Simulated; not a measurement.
**Cl on a two-dimensional sheet of InP of the honeycomb type: a line through a two-coordinate scan**

One line of a two-coordinate grid on Cl on a two-dimensional sheet of InP of the honeycomb type (2 atoms of substrate and one adsorbate in a 1 × 1 cell): height of Cl3 above the plane of In1 is varied, at position of Cl3 along the first surface vector, from above In1 = 2.10 Å.

Method: DFT PBE+D3(BJ), scalar-relativistic, plane waves, PAW.

## Step 1: The system as given

The structure is monoclinic, space group Cm (No. 8). Conventional cell: a = 7.279 Å, b = 4.203 Å, c = 17.504 Å, α = 90.00°, β = 90.00°, γ = 90.00°. In (site symmetry m) is surrounded by 2 Cl at 2.25 Å and 3 P at 2.48 Å. P (site symmetry m) has 1 Cl at 1.79 Å and 3 In at 2.48 Å in its first shell of neighbours. Cl (site symmetry m) has 1 P at 1.79 Å and 2 In at 2.25 Å in its first shell of neighbours.

As a file:

```cif
data_structure
_symmetry_space_group_name_H-M 'P 1'
_symmetry_Int_Tables_number 1
_cell_length_a 4.2028
_cell_length_b 4.2028
_cell_length_c 17.5042
_cell_angle_alpha 90.000
_cell_angle_beta 90.000
_cell_angle_gamma 120.000
_cell_volume 267.76
loop_
_atom_site_label
_atom_site_type_symbol
_atom_site_fract_x
_atom_site_fract_y
_atom_site_fract_z
_atom_site_occupancy
In1 In 0.33333 0.66667 0.25732 1
P1 P 0.66667 0.33333 0.22852 1
Cl1 Cl 0.83333 0.66667 0.30360 1
```

This is the geometry of the first run shown, built on a cell relaxed beforehand with the same method.

## Step 2: What is varied

Atoms count from 1 in the order of the input.

Cl is moved along a line over the surface and along the normal, above a rigid substrate.

First coordinate, position of Cl3 along the first surface vector, from above In1: 8 values from 0.00 to 3.68 Å, periodic. Second coordinate, height of Cl3 above the plane of In1: 8 values from 0.81 to 4.19 Å.

Nothing else is relaxed. Points are written as (first, second).

## Step 3: Point (2.10 Å, 0.81 Å)

The cell repeats along c, and a dipole correction in the vacuum removes the field between the copies.

Input file input.yaml:

```yaml
crystal:
  lattice:
    - [4.2027845881, 0.0, 0.0]
    - [-2.1013922941, 3.6397182199, 0.0]
    - [0.0, 0.0, 17.5042389174]
  atoms:
    - { symbol: In, position: [0.3333333333, 0.6666666667, 0.2573227513] }
    - { symbol: P, position: [0.6666666667, 0.3333333333, 0.2285160765] }
    - { symbol: Cl, position: [0.8333333333, 0.6666666667, 0.3035972568], spin: 1.0 }
basis:
  ecutwfc: 420
kpoints:
  mp_grid: { grid: [9, 9, 1] }
hamiltonian:
  xc: pbe
  pseudopotentials: { kind: paw, paw: { folder: soft_1 } }
  dispersion: d3bj
scf:
  occupations: { method: gaussian, width: 0.05 }
output:
  forces: true
  eigenvalues: true
  populations: true
magnetization:
  spin_polarized: true
efield:
  axis: 3
  dipole_correction: true
  ramp_width: 0.04
```

On the command line:

```console
$ dft run input.yaml --threads 1 --pin off --max-ram 3072MiB --backend cpu --events-out ev --progress --plain --runs-dir out
```

Output, cut to the lines that bear on the results:

```text
Warning: RAYON_NUM_THREADS=1 ignored (pool sized by the plan → 1); use --threads N
[...]
Pseudopotentials: kind: paw
Pseudopotential: In, paw, valence charge 13, recommended cutoff 420 eV (normal), <dir>
Pseudopotential: P, paw, valence charge 5, recommended cutoff 420 eV (normal), <dir>
Pseudopotential: Cl, paw, valence charge 7, recommended cutoff 420 eV (normal), <dir>
Functional definition: PBE
[...]
Crystal: 3 atoms, lattice volume = 267.761 Å³
Basis set: ecut = 420 eV, 5165 PW (Γ), exchange–correlation on 60×60×240 points (8 copies of the dense FFT grid, shifted against one another)
Bands: 17, of which v1, the nominal top of the filled ones, is band 13 counted from 1 (12 counted from 0)
Symmetry: 2 space group operations
k-points: 25 of 81 (time reversal used)
[...]
Starting moments: Σ|m| = 1 μB on 1 of 3 sites
[...]
SCF iter   1: F=—  HF=-7429.104175 eV  |F-HF|=—  |Δ(HF+E_count)|=         —  Δρ=1.57e-2 (↑1.40e-2 ↓1.57e-2)  dr2=3.05e0  dr2_m=2.23e-1  M=0.061 μB ∫|m|=0.134 μB  β_m=0.30  ethr=3.10e-3  p=0.000 e·Å  D=6.37e-8 V/Å  ΔV_dip=-0.00 eV  dr2_dipole=1.88e-1  V_vac-E_F(+/−)=4.65/4.65 eV  [...]
spin=Collinear: Resta preconditioning applied to the charge; magnetization (m = ρ↑ − ρ↓) channel mixes plain (no charge-response kernel on spin).
[...]
spin-set hold released at iteration 7 (site moments contracting): the magnetisation degrees of freedom join the quasi-Newton model from the next iteration; the mixer history was flushed
[...]
density mixer auto → broyden: no gap read (density of states about μ 0.33 of a free-electron gas's, 28 screened modes)
[...]
WARN: the starting moments were not kept: the SCF closed with an absolute magnetisation of 3.2e-6 μB, where they sum to 1 μB in size (1 site). That is at most 0.1 of that sum. Measured as dr2_m measures the in/out step, that magnetisation stands 8.6e-13 eV from none, at or under the [...]
this state was not tested for a lower state beside it, because the mixer in use, unlike msr1, does not test its closes by its own steps (another_mixer; see scf.mixing.algorithm and scf.lower_state_search)
SCF converged after 15 iterations
Magnetization: 0.0000 μB (12.5000 up, 12.5000 down)
Absolute magnetization: 0.0000 μB (∫|ρ↑−ρ↓|, with the PAW one-centre terms)
Spin contamination: 0.0000 ħ² per cell (⟨S²⟩ above its minimum at these occupations)
Per-site moments (μB) at R_I (Å): [(8.600146350797777e-8, 0.9289908070751864), (-2.894081869137107e-8, 0.7378071669608396), (-6.174302965119742e-8, 0.7378071669608396)]
Free energy (F): -7428.457350 eV
[...]
E sigma→0 (E₀):  -7428.456686 eV
Entropy (-TS):   -0.001329 eV (-0.443 meV/atom)
Fermi energy:    -0.299182 eV
Dipole field:    D = 0.073227 V/Å  (p = 0.108357 e·Å, saw-weighted, corrected)
Work function:   Φ+ = 2.6887 eV   Φ− = 3.9705 eV
Levels:          The Fermi level and band energies are counted from a zero that moves with the ramp; work functions are not
[...]
--- Forces (eV/Å), atoms counted from 1 ---
  atom   1  In     0.00000000    -0.07541648    -2.99993915
  atom   2  P      0.00000000    -6.17576193    -9.44463694
  atom   3  Cl    -0.00000000     6.25117851    12.44457875
[...]
--- Band table (eV; the first three rows and the last of 50) ---
  k-point 0 ↑: bands = ["-22.1746", "-16.2188", "-16.0196", "-15.8726", "-15.7329", "-15.5816", "-12.0495", "-9.1725", "-8.5308", "-7.1228", "-3.1988", "-1.4844", "-1.4000", "0.8244", "1.7479", "2.8092", "3.1447"]
[...]
--- Löwdin populations: 3 sites ---
  site symbol       q [e]    m [muB]
     0     In     12.7821     0.0000
     1      P      5.0709     0.0000
     2     Cl      6.7984    -0.0000
  spilling = 0.013941 (of n_electrons = 25.000000)
```

It took 24 s on 1 thread of Intel Xeon 6975P-C (Granite Rapids), shared host; peak memory 0.58 GiB.

Read from this run: work function 2.69 eV (top face), 3.97 eV (bottom face); dipole along +c 0.108 e·Å per cell.

## Step 4: The run at (2.10 Å, 1.26 Å)

input.yaml: that of step 3 with these lines changed.

```diff
@@ -8,3 +8,3 @@
     - { symbol: P, position: [0.6666666667, 0.3333333333, 0.2285160765] }
-    - { symbol: Cl, position: [0.8333333333, 0.6666666667, 0.3035972568], spin: 1.0 }
+    - { symbol: Cl, position: [0.8333333333, 0.6666666667, 0.3293053154], spin: 1.0 }
 basis:
@@ -23,2 +23,6 @@
   populations: true
+  write_density: true
+  write_potential: true
+  elf: true
+  volumetric_format: npy
 magnetization:
```

On the command line:

```console
$ dft run input.yaml --threads 1 --pin off --max-ram 3072MiB --backend cpu --events-out ev --progress --plain --runs-dir out
```

Output, cut to the lines that bear on the results:

```text
Warning: RAYON_NUM_THREADS=1 ignored (pool sized by the plan → 1); use --threads N
[...]
[... 5 set-up lines as earlier in the session ...]
[...]
Crystal: 3 atoms, lattice volume = 267.761 Å³
Basis set: ecut = 420 eV, 5165 PW (Γ), exchange–correlation on 60×60×240 points (8 copies of the dense FFT grid, shifted against one another)
Bands: 17, of which v1, the nominal top of the filled ones, is band 13 counted from 1 (12 counted from 0)
[... 1 set-up line as earlier in the session ...]
k-points: 25 of 81 (time reversal used)
[...]
Starting moments: Σ|m| = 1 μB on 1 of 3 sites
[...]
WARN: the starting moments were not kept: the SCF closed with an absolute magnetisation of 6.3e-6 μB, where they sum to 1 μB in size (1 site). That is at most 0.1 of that sum. Measured as dr2_m measures the in/out step, that magnetisation stands 4.5e-12 eV from none, at or under the [...]
Free energy (F): -7431.901451 eV
[...]
E sigma→0 (E₀):  -7431.900510 eV
Entropy (-TS):   -0.001882 eV (-0.627 meV/atom)
Fermi energy:    -0.381798 eV
Dipole field:    D = 0.012937 V/Å  (p = 0.019143 e·Å, saw-weighted, corrected)
Work function:   Φ+ = 3.3334 eV   Φ− = 3.5598 eV
Levels:          The Fermi level and band energies are counted from a zero that moves with the ramp; work functions are not
[...]
--- Forces (eV/Å), atoms counted from 1 ---
  atom   1  In     0.00000000    -0.09345083    -1.87251961
  atom   2  P      0.00000000    -0.68885736    -2.57919955
  atom   3  Cl    -0.00000000     0.78230675     4.45171953
[...]
--- Band table (eV; the first three rows and the last of 50) ---
  k-point 0 ↑: bands = ["-19.7056", "-16.0704", "-15.9947", "-15.9936", "-15.8904", "-15.7341", "-12.2616", "-7.2734", "-7.2091", "-6.1956", "-3.4785", "-1.9645", "-1.6108", "-0.3602", "2.1970", "2.3966", "2.7346"]
[...]
--- Löwdin populations: 3 sites ---
  site symbol       q [e]    m [muB]
     0     In     12.7224    -0.0000
     1      P      5.0423    -0.0000
     2     Cl      7.0299    -0.0000
  spilling = 0.008216 (of n_electrons = 25.000000)
```

Wall time 25 s (1 thread of Intel Xeon 6975P-C (Granite Rapids), shared host); peak memory 0.55 GiB.

This gives work function 3.33 eV (top face), 3.56 eV (bottom face); dipole along +c 0.019 e·Å per cell.

Site by site:

```tsv
atom	Löwdin electrons
In1	12.72
P2	5.04
Cl3	7.03
```

The Löwdin counts miss 0.21 of the 25 electrons, which the atomic orbitals do not span, so they are no charges.

The maps below are laid out on this run's own conventional cell (a, b, c = 7.279, 4.203, 17.504 Å).

Density in a lattice plane of the grid's cell (edges 7.28 and 17.50 Å, at 0.000 of the third edge), which holds In and P and Cl.

Values in e/Å³, 12 rows by 6 columns:
```
0.00 0.00 0.00 0.00 0.00 0.00
0.01 0.07 0.29 0.07 0.06 0.02
0.04 0.29 0.34 0.49 9.53 0.24
0.22 0.57 0.26 0.04 0.14 0.04
0.01 0.06 0.01 0.00 0.00 0.00
0.00 0.00 0.00 0.00 0.00 0.00
0.00 0.00 0.00 0.00 0.00 0.00
0.00 0.00 0.00 0.00 0.00 0.00
0.00 0.00 0.00 0.00 0.00 0.00
0.00 0.00 0.00 0.00 0.00 0.00
0.00 0.00 0.00 0.00 0.00 0.00
0.00 0.00 0.00 0.00 0.00 0.00
```
Columns run along the first of these edges and rows up along the second, over one cell in 6 and 12 even steps from the bottom left corner. Atoms in the plane (fractional): In at (0.67, 0.74), P at (0.33, 0.77), Cl at (0.17, 0.67).

ELF in the same plane.

Values, 12 rows by 6 columns:
```
0.00 0.04 0.07 0.01 0.01 0.00
0.01 0.67 0.85 0.29 0.21 0.06
0.02 0.31 0.07 0.51 0.00 0.28
0.70 0.21 0.56 0.11 0.23 0.16
0.07 0.50 0.20 0.00 0.01 0.01
0.00 0.00 0.00 0.00 0.00 0.00
0.00 0.00 0.00 0.00 0.00 0.00
0.00 0.00 0.00 0.00 0.00 0.00
0.00 0.00 0.00 0.00 0.00 0.00
0.00 0.00 0.00 0.00 0.00 0.00
0.00 0.00 0.00 0.00 0.00 0.00
0.00 0.00 0.00 0.00 0.00 0.00
```
Columns run along the first of these edges and rows up along the second, over one cell in 6 and 12 even steps from the bottom left corner. Atoms in the plane (fractional): In at (0.67, 0.74), P at (0.33, 0.77), Cl at (0.17, 0.67).

Both are smooth fields of the valence electrons: close to the nuclei they are not physical.

The highest ELF values outside the cores: 0.92 beside P, off the lines to its neighbours, 0.9 Å from P; 0.91 beside Cl, off the lines to its neighbours, 0.8 Å from Cl; 0.91 on the P–In line, 0.9 Å from P.

## Step 5: Point (2.10 Å, 1.70 Å)

input.yaml: that of step 4 with these lines changed.

```diff
@@ -8,3 +8,3 @@
     - { symbol: P, position: [0.6666666667, 0.3333333333, 0.2285160765] }
-    - { symbol: Cl, position: [0.8333333333, 0.6666666667, 0.3293053154], spin: 1.0 }
+    - { symbol: Cl, position: [0.8333333333, 0.6666666667, 0.3544420838], spin: 1.0 }
 basis:
@@ -23,6 +23,2 @@
   populations: true
-  write_density: true
-  write_potential: true
-  elf: true
-  volumetric_format: npy
 magnetization:
```

On the command line:

```console
$ dft run input.yaml --threads 1 --pin off --max-ram 3072MiB --backend cpu --events-out ev --progress --plain --runs-dir out
```

Output, cut to the lines that bear on the results:

```text
[...]
SCF converged after 19 iterations
Magnetization: 0.8745 μB (12.9372 up, 12.0628 down)
Absolute magnetization: 0.9034 μB (∫|ρ↑−ρ↓|, with the PAW one-centre terms)
Spin contamination: 0.0054 ħ² per cell (⟨S²⟩ above its minimum at these occupations)
Per-site moments (μB) at R_I (Å): [(0.016575534158294433, 1.0223058593790983), (0.30128790956513174, 1.0223058593790983), (0.1981668095226346, 1.0378797619295597)]
Free energy (F): -7433.235548 eV
[...]
E sigma→0 (E₀):  -7433.234143 eV
Entropy (-TS):   -0.002810 eV (-0.937 meV/atom)
Fermi energy:    -1.793466 eV
Dipole field:    D = -0.055085 V/Å  (p = -0.081512 e·Å, saw-weighted, corrected)
Work function:   Φ+ = 5.4202 eV   Φ− = 4.4559 eV
Levels:          The Fermi level and band energies are counted from a zero that moves with the ramp; work functions are not
[...]
--- Forces (eV/Å), atoms counted from 1 ---
  atom   1  In    -0.00000000     0.26392331    -0.31515064
  atom   2  P      0.00000000    -0.84554107    -1.56222203
  atom   3  Cl    -0.00000000     0.58161794     1.87736052
[...]
--- Band table (eV; the first three rows and the last of 50) ---
  k-point 0 ↑: bands = ["-18.0265", "-16.8731", "-16.7907", "-16.7313", "-16.7307", "-16.6043", "-13.0119", "-6.5927", "-5.8588", "-5.2201", "-3.7018", "-2.8626", "-2.3922", "-1.7198", "1.6056", "2.1224", "2.2975"]
[...]
--- Löwdin populations: 3 sites ---
  site symbol       q [e]    m [muB]
     0     In     12.5065     0.0368
     1      P      5.1324     0.5701
     2     Cl      7.2249     0.2522
  spilling = 0.005449 (of n_electrons = 25.000000)
```

Wall time 24 s (1 thread of Intel Xeon 6975P-C (Granite Rapids), shared host); peak memory 0.57 GiB.

This gives work function 5.42 eV (top face), 4.46 eV (bottom face); dipole along +c -0.082 e·Å per cell.

(Part 1 of 2 ends here.)
